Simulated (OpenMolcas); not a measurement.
# A workflow on C13H9N (phenanthridine)

Wanted: a single-point energy (HF/ANO-XS-MB), then a single-point energy (CASSCF(10,10)/ANO-XS-VDZ), then the energy (CASPT2(10,10)/ANO-XS-VDZ) of C13H9N (phenanthridine). 

Program for the calculation: OpenMolcas 26.06.

### Step 1. The structure to begin with

C13H9N has 23 atoms, charge 0, and is taken as a singlet. SMILES: `c1ccc2c(c1)cnc1ccccc12`. The coordinates come from a GFN2-xTB relaxation.

Some bond lengths: C1–C2 1.397 Å, C2–C3 1.373 Å, C3–C4 1.404 Å, C4–C5 1.414 Å, C1–C6 1.371 Å, C5–C6 1.403 Å, C5–C7 1.427 Å, C7–N8 1.288 Å, N8–C9 1.364 Å, C9–C10 1.404 Å, C10–C11 1.371 Å, C11–C12 1.396 Å, C12–C13 1.373 Å, C4–C14 1.440 Å, C9–C14 1.417 Å, C13–C14 1.403 Å. Some angles: C1–C2–C3 120.8°, C2–C1–C6 119.8°, C2–C3–C4 120.8°, C3–C4–C5 118.1°, C3–C4–C14 124.3°, C5–C4–C14 117.6°, C4–C5–C6 120.2°, C4–C5–C7 118.2°, C6–C5–C7 121.6°, C1–C6–C5 120.3°.

### Step 2. A single-point energy at HF/ANO-XS-MB (DKH2) (run 1)

Contents of step1.input:

```
>>> EXPORT MOLCAS_PRINT=2

&gateway
  coord
  23
  angstrom
  C       -3.406780      -0.133590       0.708240
  C       -2.581990      -0.883210       1.550740
  C       -1.221660      -0.904950       1.365370
  C       -0.627120      -0.174540       0.324420
  C       -1.467740       0.582930      -0.523840
  C       -2.855460       0.591060      -0.316760
  C       -0.864520       1.328470      -1.581120
  N        0.399720       1.363510      -1.822340
  C        1.242030       0.644360      -1.026220
  C        2.612760       0.707640      -1.322420
  C        3.519680       0.010190      -0.566940
  C        3.079690      -0.769090       0.504880
  C        1.743450      -0.844490       0.812650
  C        0.788630      -0.143730       0.060970
  H       -4.474510      -0.128960       0.870250
  H       -3.023100      -1.450940       2.357220
  H       -0.608720      -1.492010       2.031050
  H       -3.477640       1.177070      -0.978090
  H       -1.498110       1.913590      -2.238250
  H        2.918810       1.318490      -2.157070
  H        4.574060       0.059320      -0.795610
  H        3.798520      -1.317130       1.096610
  H        1.430020      -1.453980       1.646260
  basis
  ANO-XS-MB
  group
  NoSym

&seward
  relativistic
  R02E00

&scf
  prorbitals
  0
```

Run with:

```console
$ export MOLCAS_MEM=1860
$ pymolcas step1.input > step1.log
```

Log:

```text
--- Start Module: gateway ---
[...]
--- Stop Module: gateway /rc=_RC_ALL_IS_WELL_ ---
--- Start Module: seward ---
[...]
      Basis functions           79
--- Stop Module: seward /rc=_RC_ALL_IS_WELL_ ---
[...]
--- Start Module: scf ---
[...]
       Convergence after  13 Iterations
[...]
::    Total SCF energy                               -550.8680472134
[...]
      Total spin, S                                     0.0000000000
[...]
      Total electronic charge=   94.000000
      Total            charge=   -0.000000
[...]
      Dipole Moment (debye):
      Origin of the operator (angstrom)=    0.0266    0.0996   -0.1329
                   X= -3.5383E-01               Y= -7.1142E-01               Z=  9.7565E-01           Total=  1.2583E+00
      Quadrupole Moment (debye*angstrom):
[...]
--- Stop Module: scf /rc=_RC_ALL_IS_WELL_ ---
[...]
```

It took 7.8 s on 1 thread of Arm Neoverse V1, shared host; peak memory 0.45 GiB.

### Step 3. The energy at CASSCF(10,10)/ANO-XS-VDZ (DKH2, RICD fitting) (run 2)

Contents of step2.input:

```
&GATEWAY
Coord
23
angstrom
C       -3.406780      -0.133590       0.708240
C       -2.581990      -0.883210       1.550740
C       -1.221660      -0.904950       1.365370
C       -0.627120      -0.174540       0.324420
C       -1.467740       0.582930      -0.523840
C       -2.855460       0.591060      -0.316760
C       -0.864520       1.328470      -1.581120
N        0.399720       1.363510      -1.822340
C        1.242030       0.644360      -1.026220
C        2.612760       0.707640      -1.322420
C        3.519680       0.010190      -0.566940
C        3.079690      -0.769090       0.504880
C        1.743450      -0.844490       0.812650
C        0.788630      -0.143730       0.060970
H       -4.474510      -0.128960       0.870250
H       -3.023100      -1.450940       2.357220
H       -0.608720      -1.492010       2.031050
H       -3.477640       1.177070      -0.978090
H       -1.498110       1.913590      -2.238250
H        2.918810       1.318490      -2.157070
H        4.574060       0.059320      -0.795610
H        3.798520      -1.317130       1.096610
H        1.430020      -1.453980       1.646260
Basis
ANO-XS-MB
Group
NoSym
&SEWARD
Relativistic
R02E00
&RASSCF
FileOrb
$CurrDir/step1.ScfOrb
Spin
1
Nactel
10 0 0
Inactive
42
Ras2
10
OrbListing
Nothing
>>> COPY $Project.RunFile RUNFIL1
>>> COPY $Project.RasOrb INPORB
&GATEWAY
Coord
23
angstrom
C       -3.406780      -0.133590       0.708240
C       -2.581990      -0.883210       1.550740
C       -1.221660      -0.904950       1.365370
C       -0.627120      -0.174540       0.324420
C       -1.467740       0.582930      -0.523840
C       -2.855460       0.591060      -0.316760
C       -0.864520       1.328470      -1.581120
N        0.399720       1.363510      -1.822340
C        1.242030       0.644360      -1.026220
C        2.612760       0.707640      -1.322420
C        3.519680       0.010190      -0.566940
C        3.079690      -0.769090       0.504880
C        1.743450      -0.844490       0.812650
C        0.788630      -0.143730       0.060970
H       -4.474510      -0.128960       0.870250
H       -3.023100      -1.450940       2.357220
H       -0.608720      -1.492010       2.031050
H       -3.477640       1.177070      -0.978090
H       -1.498110       1.913590      -2.238250
H        2.918810       1.318490      -2.157070
H        4.574060       0.059320      -0.795610
H        3.798520      -1.317130       1.096610
H        1.430020      -1.453980       1.646260
Basis
ANO-XS-VDZ
Group
NoSym
RICD
&SEWARD
Relativistic
R02E00
>>> COPY $Project.RunFile RUNFIL2
&EXPBAS
&RASSCF
FileOrb
$Project.ExpOrb
Spin
1
Nactel
10 0 0
Inactive
42
Ras2
10
OrbListing
Nothing
OrbAppear
Compact
```

Run with:

```console
$ export MOLCAS_MEM=1860
$ pymolcas step2.input > step2.log
```

Log:

```text
--- Start Module: gateway ---
[...]
--- Stop Module: gateway /rc=_RC_ALL_IS_WELL_ ---
[...]
      Basis functions           79
[...]
      Number of active orbitals                 10
[...]
      Spin quantum number                      0.0
[...]
      Active orbitals                           10
[...]
      Number of CSFs                         19404
[...]
      Number of root(s) required                 1
[...]
      Convergence after 44 iterations
[...]
      printout of CI-coefficients larger than  0.05 for root  1
      energy=    -550.985706
      conf/sym  1111111111     Coeff  Weight
             1  2222200000   0.90658 0.82189
            27  2222020000  -0.15094 0.02278
            43  222udud000   0.06748 0.00455
            60  22u2du0d00   0.06048 0.00366
            82  2u22du000d   0.07370 0.00543
            93  u222du00d0  -0.06740 0.00454
[...]
      Natural orbitals and occupation numbers for root  1
      sym 1:   1.935475   1.955560   1.936849   1.904803   1.884139   0.116661   0.096492   0.062785   0.063799   0.043439
      ************************************************************************************************************************
      *                                                    Final results                                                     *
[...]
::    RASSCF root number  1 Total energy:   -550.98570583
[...]
      Basis functions          144
[...]
--- Start Module: expbas ---
[...]
--- Stop Module: expbas /rc=_RC_ALL_IS_WELL_ ---
--- Start Module: rasscf ---
[...]
      Convergence after 18 iterations
[...]
      Natural orbitals and occupation numbers for root  1
      sym 1:   1.938610   1.957183   1.939580   1.912432   1.896204   0.106163   0.090157   0.058796   0.060252   0.040624
      ************************************************************************************************************************
      *                                                    Final results                                                     *
[...]
::    RASSCF root number  1 Total energy:   -552.12947197
[...]
      Total electronic charge=   94.000000
      Total            charge=   -0.000000
[...]
      Dipole Moment (debye):
      Origin of the operator (angstrom)=    0.0266    0.0996   -0.1329
                   X= -1.0829E+00               Y= -1.2297E+00               Z=  1.7575E+00           Total=  2.4029E+00
      Quadrupole Moment (debye*angstrom):
[...]
--- Stop Module: rasscf /rc=_RC_ALL_IS_WELL_ ---
[...]
```

Run time: 52 s. Hardware: 1 thread of Arm Neoverse V1, shared host; peak memory 0.45 GiB.

### Step 4. The energy at CASPT2(10,10)/ANO-XS-VDZ (DKH2, RICD fitting, ipea shift 0.25 Eh, pt2 variant SS) (run 3)

Contents of step3.inp:

```
>>> EXPORT MOLCAS_PRINT=2

&GATEWAY
  Coord
  23
  angstrom
  C       -3.406780      -0.133590       0.708240
  C       -2.581990      -0.883210       1.550740
  C       -1.221660      -0.904950       1.365370
  C       -0.627120      -0.174540       0.324420
  C       -1.467740       0.582930      -0.523840
  C       -2.855460       0.591060      -0.316760
  C       -0.864520       1.328470      -1.581120
  N        0.399720       1.363510      -1.822340
  C        1.242030       0.644360      -1.026220
  C        2.612760       0.707640      -1.322420
  C        3.519680       0.010190      -0.566940
  C        3.079690      -0.769090       0.504880
  C        1.743450      -0.844490       0.812650
  C        0.788630      -0.143730       0.060970
  H       -4.474510      -0.128960       0.870250
  H       -3.023100      -1.450940       2.357220
  H       -0.608720      -1.492010       2.031050
  H       -3.477640       1.177070      -0.978090
  H       -1.498110       1.913590      -2.238250
  H        2.918810       1.318490      -2.157070
  H        4.574060       0.059320      -0.795610
  H        3.798520      -1.317130       1.096610
  H        1.430020      -1.453980       1.646260
  Basis=ANO-XS-VDZ
  Group=NoSym
  RICD

&SEWARD
  Relativistic=R02E00

&RASSCF
  FileOrb=$CurrDir/step2.RasOrb
  Spin=1
  Nactel=10 0 0
  Inactive=42
  Ras2=10
  OrbListing=Nothing
  OrbAppear=Compact

&CASPT2
  Imaginary=0.2
```

Run with:

```console
$ export MOLCAS_MEM=1860
$ pymolcas step3.inp > step3.log
```

Log:

```text
--- Start Module: gateway ---
[...]
--- Stop Module: gateway /rc=_RC_ALL_IS_WELL_ ---
[...]
      Basis functions          144
[...]
--- Start Module: rasscf ---
[...]
      Number of active orbitals                 10
[...]
      Spin quantum number                      0.0
[...]
      Active orbitals                           10
[...]
      Number of CSFs                         19404
[...]
      Number of root(s) required                 1
[...]
      Convergence after  6 iterations
[...]
      printout of CI-coefficients larger than  0.05 for root  1
      energy=    -552.129472
      conf/sym  1111111111     Coeff  Weight
             1  2222200000   0.91311 0.83377
            27  2222020000  -0.14199 0.02016
            43  222udud000   0.06099 0.00372
            60  22u2du0d00   0.05236 0.00274
            82  2u22du000d   0.06634 0.00440
            93  u222du00d0  -0.06007 0.00361
[...]
      Natural orbitals and occupation numbers for root  1
      sym 1:   1.938611   1.957185   1.939582   1.912431   1.896208   0.106159   0.090158   0.058794   0.060250   0.040622
      ************************************************************************************************************************
      *                                                    Final results                                                     *
[...]
::    RASSCF root number  1 Total energy:   -552.12947197
[...]
      Total electronic charge=   94.000000
      Total            charge=   -0.000000
[...]
      Dipole Moment (debye):
      Origin of the operator (angstrom)=    0.0266    0.0996   -0.1329
                   X= -1.0832E+00               Y= -1.2297E+00               Z=  1.7576E+00           Total=  2.4030E+00
      Quadrupole Moment (debye*angstrom):
[...]
--- Stop Module: rasscf /rc=_RC_ALL_IS_WELL_ ---
[...]
--- Start Module: caspt2 ---
[...]
      E2 (Variational):          -1.0735016424
      Total energy:            -553.2029736155
[...]
      Reference weight:           0.70186
[...]
::    CASPT2 Root  1     Total energy:   -553.20297362
[...]
--- Stop Module: caspt2 /rc=_RC_ALL_IS_WELL_ ---
[...]
```

It took 42 s on 1 thread of Arm Neoverse V1, shared host; peak memory 0.14 GiB.

### Step 5. Summary of results

| quantity | value |
| --- | --- |
| run 1, HF/ANO-XS-MB: total energy | -550.86805 Eh |
| run 1, HF/ANO-XS-MB: dipole moment | 1.26 D |
| run 1, HF/ANO-XS-MB: HOMO energy | -11.12 eV |
| run 1, HF/ANO-XS-MB: LUMO energy | -0.31 eV |
| run 1, HF/ANO-XS-MB: HOMO–LUMO gap | 10.81 eV |
| run 2, CASSCF(10,10)/ANO-XS-VDZ: total energy | -552.12947 Eh |
| run 2, CASSCF(10,10)/ANO-XS-VDZ: dipole moment (CASSCF density) | 2.40 D |
| run 3, CASPT2(10,10)/ANO-XS-VDZ: total energy | -553.20297 Eh |
| run 3, CASPT2(10,10)/ANO-XS-VDZ: dipole moment (CASSCF density) | 2.40 D |

Mulliken charges (run 1, HF/ANO-XS-MB) run from -0.28 on C11 to +0.29 on H20; they depend strongly on the basis. Mulliken charges (run 2, CASSCF(10,10)/ANO-XS-VDZ) run from -0.43 on N8 to +0.20 on H20. Mulliken charges (run 3, CASPT2(10,10)/ANO-XS-VDZ) of the CASSCF density run from -0.43 on N8 to +0.20 on H20; they depend strongly on the basis.
